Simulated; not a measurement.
# Mn2Cr: one candidate structure, part 3 of 3

Where does Mn2Cr go from the start given, cubic Laves (C15) type (Fd-3m, No. 227)?

DFT PBE, scalar-relativistic, plane waves, PAW. Earlier steps stand in the parts before.

## 4. Coarse relaxation

The input, input.yaml:

```yaml
crystal:
  lattice:
    - [0.0, 3.2365949486, 3.2365949486]
    - [3.2365949486, 0.0, 3.2365949486]
    - [3.2365949486, 3.2365949486, 0.0]
  atoms:
    - { symbol: Mn, position: [0.125, 0.125, 0.125] }
    - { symbol: Mn, position: [0.625, 0.125, 0.125] }
    - { symbol: Mn, position: [0.125, 0.125, 0.625] }
    - { symbol: Mn, position: [0.125, 0.625, 0.125] }
    - { symbol: Cr, position: [0.5, 0.5, 0.5] }
    - { symbol: Cr, position: [0.75, 0.75, 0.75] }
basis:
  ecutwfc: 420
kpoints:
  mp_grid: { grid: [6, 6, 6] }
hamiltonian:
  xc: pbe
scf:
  occupations: { method: gaussian, width: 0.1 }
  lower_state_search: "off"
output:
  forces: true
  stress: true
  eigenvalues: true
relax:
  adjacent_minimum: "off"
  f_tol: 0.04
  max_steps: 70
  cell: { stress_tol: 0.4 }
```

On the command line:

```
$ dft run input.yaml --threads 1 --pin off --max-ram 2560MiB --backend cpu --events-out ev --progress --plain --runs-dir out
```

Output, shortened:

```text
Warning: RAYON_NUM_THREADS=1 ignored (pool sized by the plan → 1); use --threads N
[...]
Pseudopotentials: kind: paw
Pseudopotential: Mn, paw, valence charge 15, recommended cutoff 420 eV (normal), Mn.paw
Pseudopotential: Cr, paw, valence charge 14, recommended cutoff 420 eV (normal), Cr.paw
Functional definition: PBE
[...]
Crystal: 6 atoms, lattice volume = 67.810 Å³
[...]
  cell:  # Å, volume = 67.8102 Å³
    - [0.0, 3.2365949486, 3.2365949486]
    - [3.2365949486, 0.0, 3.2365949486]
    - [3.2365949486, 3.2365949486, 0.0]
  atoms:
    - { symbol: Mn, position: [0.125, 0.125, 0.125] }
    - { symbol: Mn, position: [0.625, 0.125, 0.125] }
    - { symbol: Mn, position: [0.125, 0.125, 0.625] }
    - { symbol: Mn, position: [0.125, 0.625, 0.125] }
    - { symbol: Cr, position: [0.5, 0.5, 0.5] }
    - { symbol: Cr, position: [0.75, 0.75, 0.75] }
```

It took 12 s on 1 thread of Intel Xeon Platinum 8488C (Sapphire Rapids), shared host; peak memory 0.42 GiB.

Relaxation path:

```
step  energy from step 1 (eV/cell)  largest force component (eV/Å)  pressure (GPa)  volume (Å³)
   1                        0.0000                          0.0000            0.09        67.81
   2                        0.0000                          0.0000            0.09        67.81
```

Step 1 is the start. Step 2 repeats the geometry before it on a plane-wave basis chosen anew for that cell, so its energy need not be comparable with the rows above.

Lengths and angles in the start's conventional setting:

|  | before | after | change |
| --- | --- | --- | --- |
| a (Å) | 6.473 | 6.473 | 0.0 % |
| b (Å) | 6.473 | 6.473 | 0.0 % |
| c (Å) | 6.473 | 6.473 | 0.0 % |
| volume (Å³/atom) | 11.30 | 11.30 | 0.0 % |
| shortest distance (Å) | 2.289 | 2.289 | 0.0 % |
| space group (0.01 Å) | Fd-3m | Fd-3m | same |

The run keeps the 48 symmetry operations of the start, so it could not have lowered the symmetry.

## 5. Full relaxation

The input, input.yaml:

```yaml
crystal:
  lattice:
    - [0.0, 3.2365949486, 3.2365949486]
    - [3.2365949486, 0.0, 3.2365949486]
    - [3.2365949486, 3.2365949486, 0.0]
  atoms:
    - { symbol: Mn, position: [0.625, 0.625, 0.625] }
    - { symbol: Mn, position: [0.125, 0.625, 0.625] }
    - { symbol: Mn, position: [0.625, 0.625, 0.125] }
    - { symbol: Mn, position: [0.625, 0.125, 0.625] }
    - { symbol: Cr, position: [0.0, 0.0, 0.0] }
    - { symbol: Cr, position: [0.25, 0.25, 0.25] }
basis:
  ecutwfc: 420
kpoints:
  mp_grid: { grid: [10, 10, 10] }
hamiltonian:
  xc: pbe
scf:
  occupations: { method: gaussian, width: 0.1 }
output:
  forces: true
  stress: true
  eigenvalues: true
relax:
  adjacent_minimum: "off"
  f_tol: 0.01
  max_steps: 80
  cell: { stress_tol: 0.05 }
```

On the command line:

```
$ dft run input.yaml --threads 1 --pin off --max-ram 2560MiB --backend cpu --events-out ev --progress --plain --runs-dir out
```

Output, shortened:

```text
Warning: RAYON_NUM_THREADS=1 ignored (pool sized by the plan → 1); use --threads N
[...]
[... 4 set-up lines as earlier in the session ...]
[...]
Crystal: 6 atoms, lattice volume = 67.810 Å³
[...]
  cell:  # Å, volume = 67.8102 Å³
    - [0.0, 3.2365949486, 3.2365949486]
    - [3.2365949486, 0.0, 3.2365949486]
    - [3.2365949486, 3.2365949486, 0.0]
  atoms:
    - { symbol: Mn, position: [0.625, 0.625, 0.625] }
    - { symbol: Mn, position: [0.125, 0.625, 0.625] }
    - { symbol: Mn, position: [0.625, 0.625, 0.125] }
    - { symbol: Mn, position: [0.625, 0.125, 0.625] }
    - { symbol: Cr, position: [0.0, 0.0, 0.0] }
    - { symbol: Cr, position: [0.25, 0.25, 0.25] }
```

It took 27 s on 1 thread of Intel Xeon Platinum 8488C (Sapphire Rapids), shared host; peak memory 0.49 GiB.

The steps of the relaxation:

| step | E - E(step 1) (eV/cell) | largest force component (eV/Å) | pressure (GPa) | volume (Å³) |
| --- | --- | --- | --- | --- |
| 1 | 0.0000 | 0.0000 | 0.01 | 67.81 |
| 2 | 0.0000 | 0.0000 | 0.01 | 67.81 |

Step 1 is the start. Step 2 repeats the geometry before it on a plane-wave basis chosen anew for that cell, so its energy need not be comparable with the rows above.

Lengths and angles in the start's conventional setting:

|  | before | after | change |
| --- | --- | --- | --- |
| a (Å) | 6.473 | 6.473 | 0.0 % |
| b (Å) | 6.473 | 6.473 | 0.0 % |
| c (Å) | 6.473 | 6.473 | 0.0 % |
| volume (Å³/atom) | 11.30 | 11.30 | 0.0 % |
| shortest distance (Å) | 2.289 | 2.289 | 0.0 % |
| space group (0.01 Å) | Fd-3m | Fd-3m | same |

Forces and stress were held to the start's 48 operations: a distortion of lower symmetry was not tested.

## 6. Results

What follows sums up all 3 parts. Changes of volume or cell count from the first structure of part 1.

Formation energies count from the elements, computed with the same settings in runs not shown here.

```
                          quantity                                                                      value
               cell (conventional)  a = 6.473 Å, b = 6.473 Å, c = 6.473 Å, α = 90.00°, β = 90.00°, γ = 90.00°
                       space group                                                            Fd-3m (No. 227)
                            volume                                                              11.30 Å³/atom
                   gap on the mesh                                                               none (metal)
formation energy from the elements                                                             +0.139 eV/atom
```

What this shows: The space group stayed Fd-3m, and from the first guess the volume went from 12.70 to 11.30 Å³/atom. The formation energy of +0.14 eV/atom is positive, so the elements lie lower than this structure; another structure of the compound can lie lower. Some metallic runs here have no spin polarisation while others do, so their energies compare only roughly.
